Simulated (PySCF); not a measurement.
# C₂H₆N₂Si₂: core binding energies at several levels of theory, part 2 of 4

PySCF 2.14.0. Atoms count from 0.

### 5 Core holes by ΔSCF: PBE0, X2C

What the job is given:

```
{"job": {"kind": "xps", "xc": "PBE0"}, "charge": 0, "multiplicity": 1}
C      3.119980    -0.399531    -0.317127
C      1.985421     0.042660    -0.335129
Si     0.276987     0.724982    -0.372159
N     -0.933049    -0.343243    -1.022486
Si    -1.797034    -0.460180     0.491981
N     -0.589774     0.628476     1.133627
H      4.120658    -0.794958    -0.299266
H      0.386457     2.073426    -0.998558
H     -1.068748    -0.752833    -1.933932
H     -3.198941     0.064380     0.476280
H     -1.846156    -1.819887     1.116231
H     -0.415988     1.008914     2.051177
```

With the program's defaults for keys left out, this is: delta-SCF UKS PBE0, pcX-2 on the ionised atom, pcseg-1 elsewhere, spin-free X2C.

Standard output:

```text
ground state, core basis on atom 0 (C), 153 functions
  cycle   1  E = -768.92858810  |g| = 5.97e-01
  cycle   2  E = -768.86731002  |g| = 7.81e-01
  cycle   3  E = -769.00521936  |g| = 1.17e-01
  cycle   4  E = -769.00779974  |g| = 6.31e-02
  cycle   5  E = -769.00870736  |g| = 2.08e-02
  cycle   6  E = -769.00881864  |g| = 2.14e-03
  cycle   7  E = -769.00881865  |g| = 2.22e-04
  E(ground) = -769.00859422 Eh
hole in C 1s of atom 0
  cycle   1  E = -757.77677038  |g| = 1.51e+00
  cycle   2  E = -753.68947697  |g| = 2.55e+00
  cycle   3  E = -757.85112822  |g| = 9.26e-01
  cycle   4  E = -758.20067573  |g| = 5.46e-01
  cycle   5  E = -758.32481211  |g| = 2.32e-01
  cycle   6  E = -758.34600605  |g| = 7.45e-02
  cycle   7  E = -758.34883689  |g| = 2.20e-02
  cycle   8  E = -758.34919635  |g| = 5.89e-03
  cycle   9  E = -758.34927235  |g| = 3.95e-03
  cycle  10  E = -758.34932699  |g| = 2.00e-03
  cycle  11  E = -758.34934777  |g| = 5.45e-04
  cycle  12  E = -758.34934703  |g| = 1.72e-04
  E(ion) = -758.34906105 Eh   <S^2> = 0.8061   hole on atom = 1.000   binding energy = 290.061 eV
ground state, core basis on atom 1 (C), 153 functions
  cycle   1  E = -769.01021210  |g| = 6.19e-02
  cycle   2  E = -769.00959381  |g| = 5.46e-02
  cycle   3  E = -769.00982577  |g| = 4.57e-02
  cycle   4  E = -769.01036066  |g| = 1.70e-03
  cycle   5  E = -769.01036252  |g| = 2.28e-04
  E(ground) = -769.00990494 Eh
hole in C 1s of atom 1
  cycle   1  E = -757.79629856  |g| = 1.51e+00
  cycle   2  E = -754.10463194  |g| = 2.64e+00
  cycle   3  E = -757.93327436  |g| = 8.19e-01
  cycle   4  E = -758.19448223  |g| = 6.10e-01
  cycle   5  E = -758.35037867  |g| = 1.55e-01
  cycle   6  E = -758.35968893  |g| = 6.97e-02
  cycle   7  E = -758.36215845  |g| = 1.29e-02
  cycle   8  E = -758.36237944  |g| = 6.33e-03
  cycle   9  E = -758.36251000  |g| = 4.18e-03
  cycle  10  E = -758.36260415  |g| = 1.77e-03
  cycle  11  E = -758.36261602  |g| = 5.28e-04
  cycle  12  E = -758.36261515  |g| = 1.58e-04
  E(ion) = -758.36218894 Eh   <S^2> = 0.8090   hole on atom = 1.000   binding energy = 289.739 eV
ground state, core basis on atom 2 (Si), 164 functions
  cycle   1  E = -769.08249451  |g| = 2.12e-01
  cycle   2  E = -769.08261371  |g| = 4.19e-02
  cycle   3  E = -769.08268753  |g| = 3.15e-02
  cycle   4  E = -769.08287928  |g| = 9.47e-03
  cycle   5  E = -769.08290011  |g| = 2.37e-03
  cycle   6  E = -769.08290097  |g| = 5.38e-04
  cycle   7  E = -769.08290059  |g| = 5.68e-05
  E(ground) = -769.08258160 Eh
hole in Si 1s of atom 2
  cycle   1  E = -700.19858900  |g| = 4.39e+00
  cycle   2  E = -700.30715138  |g| = 2.05e+00
  cycle   3  E = -700.61734162  |g| = 1.09e+00
  cycle   4  E = -701.11313025  |g| = 5.47e-01
  cycle   5  E = -701.25849732  |g| = 1.59e-01
  cycle   6  E = -701.27096023  |g| = 2.97e-02
  cycle   7  E = -701.27128591  |g| = 1.31e-02
  cycle   8  E = -701.27136466  |g| = 2.52e-03
  cycle   9  E = -701.27136665  |g| = 6.71e-04
  cycle  10  E = -701.27136812  |g| = 1.10e-04
  E(ion) = -701.27109401 Eh   <S^2> = 0.7517   hole on atom = 1.000   binding energy = 1845.245 eV
hole in Si 2p of atom 2
  cycle   1  E = -764.81577492  |g| = 1.24e+00
  cycle   2  E = -764.61424111  |g| = 1.15e+00
  cycle   3  E = -764.98428288  |g| = 5.48e-01
  cycle   4  E = -765.12869037  |g| = 1.78e-01
  cycle   5  E = -765.14328450  |g| = 5.03e-02
  cycle   6  E = -765.14449829  |g| = 1.33e-02
  cycle   7  E = -765.14458331  |g| = 2.95e-03
  cycle   8  E = -765.14458601  |g| = 9.67e-04
  cycle   9  E = -765.14458752  |g| = 2.62e-04
  E(ion) = -765.14430583 Eh   <S^2> = 0.7523   hole on atom = 1.003   binding energy = 107.166 eV
  2p3/2 = 106.990 eV   2p1/2 = 107.609 eV
ground state, core basis on atom 3 (N), 153 functions
  cycle   1  E = -769.02175170  |g| = 7.43e-02
  cycle   2  E = -769.02167908  |g| = 2.86e-02
  cycle   3  E = -769.02159749  |g| = 3.44e-02
  cycle   4  E = -769.02185078  |g| = 5.18e-03
  cycle   5  E = -769.02185636  |g| = 1.42e-03
  cycle   6  E = -769.02185974  |g| = 1.28e-04
  E(ground) = -769.02153683 Eh
hole in N 1s of atom 3
  cycle   1  E = -753.48542375  |g| = 1.88e+00
  cycle   2  E = -753.06045254  |g| = 1.93e+00
  cycle   3  E = -754.15643845  |g| = 3.25e-01
  cycle   4  E = -754.15875482  |g| = 2.75e-01
  cycle   5  E = -754.19784669  |g| = 5.47e-02
  cycle   6  E = -754.19913896  |g| = 2.01e-02
  cycle   7  E = -754.19931834  |g| = 3.96e-03
  cycle   8  E = -754.19932535  |g| = 1.68e-03
  cycle   9  E = -754.19932711  |g| = 3.78e-04
  E(ion) = -754.19896215 Eh   <S^2> = 0.7607   hole on atom = 1.000   binding energy = 403.343 eV
ground state, core basis on atom 4 (Si), 164 functions
  cycle   1  E = -769.08067712  |g| = 2.12e-01
  cycle   2  E = -769.08063465  |g| = 4.97e-02
  cycle   3  E = -769.08045471  |g| = 5.34e-02
  cycle   4  E = -769.08103207  |g| = 1.01e-02
  cycle   5  E = -769.08105294  |g| = 2.10e-03
  cycle   6  E = -769.08105256  |g| = 6.05e-04
  cycle   7  E = -769.08105326  |g| = 9.36e-05
  E(ground) = -769.08070079 Eh
hole in Si 1s of atom 4
  cycle   1  E = -700.20631023  |g| = 4.38e+00
  cycle   2  E = -699.83849604  |g| = 2.21e+00
  cycle   3  E = -700.52087084  |g| = 1.06e+00
  cycle   4  E = -701.24616523  |g| = 2.38e-01
  cycle   5  E = -701.23494570  |g| = 2.89e-01
  cycle   6  E = -701.27564130  |g| = 6.34e-02
  cycle   7  E = -701.27753814  |g| = 2.14e-02
  cycle   8  E = -701.27774886  |g| = 2.94e-03
  cycle   9  E = -701.27775332  |g| = 1.16e-03
  cycle  10  E = -701.27775368  |g| = 1.56e-04
  E(ion) = -701.27749545 Eh   <S^2> = 0.7518   hole on atom = 1.000   binding energy = 1845.019 eV
hole in Si 2p of atom 4
  cycle   1  E = -764.82035507  |g| = 1.23e+00
  cycle   2  E = -764.65552067  |g| = 1.09e+00
  cycle   3  E = -765.09584259  |g| = 2.79e-01
  cycle   4  E = -765.14048334  |g| = 9.56e-02
  cycle   5  E = -765.14129791  |g| = 8.53e-02
  cycle   6  E = -765.14491918  |g| = 2.06e-02
  cycle   7  E = -765.14513158  |g| = 3.90e-03
  cycle   8  E = -765.14513862  |g| = 1.31e-03
  cycle   9  E = -765.14514002  |g| = 3.75e-04
  E(ion) = -765.14486237 Eh   <S^2> = 0.7527   hole on atom = 1.002   binding energy = 107.100 eV
  2p3/2 = 106.858 eV   2p1/2 = 107.476 eV
```

Wall time 54 s (1 thread of Arm Neoverse V1, shared host); peak memory 0.67 GiB.

Binding energies by hole, beside the orbital energy of the ground state; the difference holds orbital relaxation and, for a density functional, its self-interaction error:

```tsv
hole	stands for	environment	ΔSCF (eV; 2p as the shell's mean)	−ε (eV)	⟨S²⟩
C1s on C0	C0	terminal alkyne carbon	290.06	278.7	0.806
C1s on C1	C1	alkyne carbon	289.74	278.2	0.809
Si1s on Si2	Si2		1845.24	1807.4	0.752
Si2p on Si2	Si2		107.20	100.1	0.752
N1s on N3	N3, N5	nitrogen bonded to 2 Si, H, in a 4-membered ring	403.34	390.9	0.761
Si1s on Si4	Si4		1845.02	1807.1	0.752
Si2p on Si4	Si4		107.06	99.9	0.753
```

Each hole run stands for the others of its class of like atoms.

With the spin-orbit splitting: Si2 2p3/2 106.99, 2p1/2 107.61 eV; Si4 2p3/2 106.86, 2p1/2 107.48 eV. The table gives each 2p level as the mean over the whole 2p shell (two parts 2p3/2, one part 2p1/2), which differs a little from the single hole in the log.

### 6 Core holes by ΔSCF: PBE, X2C

Settings changed since step 5:

```diff
@@ -1,2 +1,2 @@
-{"job": {"kind": "xps", "xc": "PBE0"}, "charge": 0, "multiplicity": 1}
+{"job": {"kind": "xps", "xc": "PBE"}, "charge": 0, "multiplicity": 1}
 C      3.119980    -0.399531    -0.317127
```

With the program's defaults for keys left out, this is: delta-SCF UKS PBE, pcX-2 on the ionised atom, pcseg-1 elsewhere, spin-free X2C.

Standard output:

```text
ground state, core basis on atom 0 (C), 153 functions
  cycle   1  E = -768.81061967  |g| = 7.68e-01
  cycle   2  E = -768.47715328  |g| = 1.39e+00
  cycle   3  E = -768.92943885  |g| = 2.50e-01
  cycle   4  E = -768.94150493  |g| = 1.45e-01
  cycle   5  E = -768.94637269  |g| = 5.08e-02
  cycle   6  E = -768.94704334  |g| = 6.20e-03
  cycle   7  E = -768.94705687  |g| = 9.93e-04
  cycle   8  E = -768.94705511  |g| = 2.30e-04
  E(ground) = -768.94668050 Eh
hole in C 1s of atom 0
  cycle   1  E = -757.73033163  |g| = 1.52e+00
  cycle   2  E = -752.78754288  |g| = 2.79e+00
  cycle   3  E = -757.53594437  |g| = 1.14e+00
  cycle   4  E = -757.96221256  |g| = 8.31e-01
  cycle   5  E = -758.20381160  |g| = 4.51e-01
  cycle   6  E = -758.29173857  |g| = 1.52e-01
  cycle   7  E = -758.30522532  |g| = 2.44e-02
  cycle   8  E = -758.30550883  |g| = 8.34e-03
  cycle   9  E = -758.30555862  |g| = 1.69e-03
  cycle  10  E = -758.30556424  |g| = 1.51e-03
  cycle  11  E = -758.30556502  |g| = 1.16e-03
  cycle  12  E = -758.30556589  |g| = 2.61e-04
  E(ion) = -758.30513598 Eh   <S^2> = 0.7846   hole on atom = 1.000   binding energy = 289.571 eV
ground state, core basis on atom 1 (C), 153 functions
  cycle   1  E = -768.94816569  |g| = 7.76e-02
  cycle   2  E = -768.94555071  |g| = 1.04e-01
  cycle   3  E = -768.94660628  |g| = 8.26e-02
  cycle   4  E = -768.94839016  |g| = 9.08e-03
  cycle   5  E = -768.94841137  |g| = 1.33e-03
  cycle   6  E = -768.94841211  |g| = 3.16e-04
  E(ground) = -768.94773084 Eh
hole in C 1s of atom 1
  cycle   1  E = -757.74802305  |g| = 1.52e+00
  cycle   2  E = -752.01444030  |g| = 2.90e+00
  cycle   3  E = -757.29545468  |g| = 1.21e+00
  cycle   4  E = -758.09682084  |g| = 6.81e-01
  cycle   5  E = -758.24189529  |g| = 3.94e-01
  cycle   6  E = -758.27069759  |g| = 2.33e-01
  cycle   7  E = -758.31529234  |g| = 5.33e-02
  cycle   8  E = -758.31605757  |g| = 3.02e-02
  cycle   9  E = -758.31676323  |g| = 4.69e-03
  cycle  10  E = -758.31678470  |g| = 2.49e-03
  cycle  11  E = -758.31678781  |g| = 2.05e-03
  cycle  12  E = -758.31679091  |g| = 7.07e-04
  cycle  13  E = -758.31679223  |g| = 1.79e-04
  E(ion) = -758.31617725 Eh   <S^2> = 0.7828   hole on atom = 1.000   binding energy = 289.299 eV
ground state, core basis on atom 2 (Si), 164 functions
  cycle   1  E = -769.02082608  |g| = 2.72e-01
  cycle   2  E = -769.02067781  |g| = 6.64e-02
  cycle   3  E = -769.02051807  |g| = 6.25e-02
  cycle   4  E = -769.02132093  |g| = 1.85e-02
  cycle   5  E = -769.02139513  |g| = 3.14e-03
  cycle   6  E = -769.02139655  |g| = 4.18e-04
  E(ground) = -769.02094680 Eh
hole in Si 1s of atom 2
  cycle   1  E = -700.17203640  |g| = 4.42e+00
  cycle   2  E = -699.09985268  |g| = 2.75e+00
  cycle   3  E = -699.37629865  |g| = 1.73e+00
  cycle   4  E = -700.77821826  |g| = 9.22e-01
  cycle   5  E = -701.13375638  |g| = 4.73e-01
  cycle   6  E = -701.25288482  |g| = 6.89e-02
  cycle   7  E = -701.25443176  |g| = 4.66e-02
  cycle   8  E = -701.25537744  |g| = 1.35e-02
  cycle   9  E = -701.25545696  |g| = 4.67e-03
  cycle  10  E = -701.25547246  |g| = 9.84e-04
  cycle  11  E = -701.25547198  |g| = 2.53e-04
  E(ion) = -701.25508284 Eh   <S^2> = 0.7513   hole on atom = 1.000   binding energy = 1844.003 eV
hole in Si 2p of atom 2
  cycle   1  E = -764.76511931  |g| = 1.25e+00
  cycle   2  E = -763.84486119  |g| = 1.69e+00
  cycle   3  E = -764.67108139  |g| = 8.70e-01
  cycle   4  E = -765.02093402  |g| = 3.90e-01
  cycle   5  E = -765.08836921  |g| = 1.36e-01
  cycle   6  E = -765.09749026  |g| = 3.46e-02
  cycle   7  E = -765.09815628  |g| = 9.04e-03
  cycle   8  E = -765.09818647  |g| = 4.07e-03
  cycle   9  E = -765.09819652  |g| = 8.29e-04
  cycle  10  E = -765.09819494  |g| = 9.70e-05
  E(ion) = -765.09779426 Eh   <S^2> = 0.7515   hole on atom = 1.002   binding energy = 106.754 eV
  2p3/2 = 106.581 eV   2p1/2 = 107.208 eV
ground state, core basis on atom 3 (N), 153 functions
  cycle   1  E = -768.95963380  |g| = 9.31e-02
  cycle   2  E = -768.95924300  |g| = 4.96e-02
  cycle   3  E = -768.95858060  |g| = 7.30e-02
  cycle   4  E = -768.95970745  |g| = 1.90e-02
  cycle   5  E = -768.95979371  |g| = 4.88e-03
  cycle   6  E = -768.95979960  |g| = 4.79e-04
  E(ground) = -768.95931290 Eh
hole in N 1s of atom 3
  cycle   1  E = -753.43377975  |g| = 1.89e+00
  cycle   2  E = -751.33682695  |g| = 2.63e+00
  cycle   3  E = -753.89081253  |g| = 6.74e-01
  cycle   4  E = -753.88806390  |g| = 6.44e-01
  cycle   5  E = -754.06703720  |g| = 3.86e-01
  cycle   6  E = -754.14584051  |g| = 8.21e-02
  cycle   7  E = -754.14870484  |g| = 3.23e-02
  cycle   8  E = -754.14907115  |g| = 1.52e-02
  cycle   9  E = -754.14918205  |g| = 2.49e-03
  cycle  10  E = -754.14918592  |g| = 6.08e-04
  cycle  11  E = -754.14918637  |g| = 1.84e-04
  E(ion) = -754.14865172 Eh   <S^2> = 0.7587   hole on atom = 1.000   binding energy = 403.019 eV
ground state, core basis on atom 4 (Si), 164 functions
  cycle   1  E = -769.01918824  |g| = 2.71e-01
  cycle   2  E = -769.01884035  |g| = 7.17e-02
  cycle   3  E = -769.01759140  |g| = 9.79e-02
  cycle   4  E = -769.01947289  |g| = 3.03e-02
  cycle   5  E = -769.01963926  |g| = 1.26e-02
  cycle   6  E = -769.01968174  |g| = 2.12e-03
  cycle   7  E = -769.01968400  |g| = 2.64e-04
  E(ground) = -769.01919487 Eh
hole in Si 1s of atom 4
  cycle   1  E = -700.17849500  |g| = 4.42e+00
  cycle   2  E = -694.45752261  |g| = 3.41e+00
  cycle   3  E = -665.33582272  |g| = 6.06e+00
  cycle   4  E = -692.57979593  |g| = 2.59e+00
  cycle   5  E = -701.02971869  |g| = 6.17e-01
  cycle   6  E = -701.07956063  |g| = 6.07e-01
  cycle   7  E = -701.25400059  |g| = 1.09e-01
  cycle   8  E = -701.25986173  |g| = 3.45e-02
  cycle   9  E = -701.26034664  |g| = 1.51e-02
  cycle  10  E = -701.26040450  |g| = 1.14e-02
  cycle  11  E = -701.26047435  |g| = 1.96e-03
  cycle  12  E = -701.26047728  |g| = 3.94e-04
  E(ion) = -701.26011406 Eh   <S^2> = 0.7513   hole on atom = 1.000   binding energy = 1843.819 eV
hole in Si 2p of atom 4
  cycle   1  E = -764.76795782  |g| = 1.24e+00
  cycle   2  E = -762.73998273  |g| = 1.81e+00
  cycle   3  E = -763.54430760  |g| = 1.57e+00
  cycle   4  E = -764.99430452  |g| = 3.94e-01
  cycle   5  E = -765.04534999  |g| = 3.18e-01
  cycle   6  E = -765.08895131  |g| = 1.22e-01
  cycle   7  E = -765.08857980  |g| = 1.25e-01
  cycle   8  E = -765.09674114  |g| = 1.81e-02
  cycle   9  E = -765.09697590  |g| = 3.94e-03
  cycle  10  E = -765.09698451  |g| = 6.56e-04
  cycle  11  E = -765.09698603  |g| = 2.87e-04
  E(ion) = -765.09659808 Eh   <S^2> = 0.7518   hole on atom = 1.002   binding energy = 106.739 eV
  2p3/2 = 106.487 eV   2p1/2 = 107.113 eV
```

It took 27 s on 1 thread of Arm Neoverse V1, shared host; peak memory 0.56 GiB.

Binding energies by hole, beside the orbital energy of the ground state; the difference holds orbital relaxation and, for a density functional, its self-interaction error:

```tsv
hole	stands for	environment	ΔSCF (eV; 2p as the shell's mean)	−ε (eV)	⟨S²⟩
C1s on C0	C0	terminal alkyne carbon	289.57	269.3	0.785
C1s on C1	C1	alkyne carbon	289.30	268.9	0.783
Si1s on Si2	Si2		1844.00	1784.2	0.751
Si2p on Si2	Si2		106.79	94.6	0.751
N1s on N3	N3, N5	nitrogen bonded to 2 Si, H, in a 4-membered ring	403.02	380.1	0.759
Si1s on Si4	Si4		1843.82	1783.9	0.751
Si2p on Si4	Si4		106.70	94.4	0.752
```

Each hole run stands for the others of its class of like atoms.

With the spin-orbit splitting: Si2 2p3/2 106.58, 2p1/2 107.21 eV; Si4 2p3/2 106.49, 2p1/2 107.11 eV. The table gives each 2p level as the mean over the whole 2p shell (two parts 2p3/2, one part 2p1/2), which differs a little from the single hole in the log.

[end of part 2 of 4]
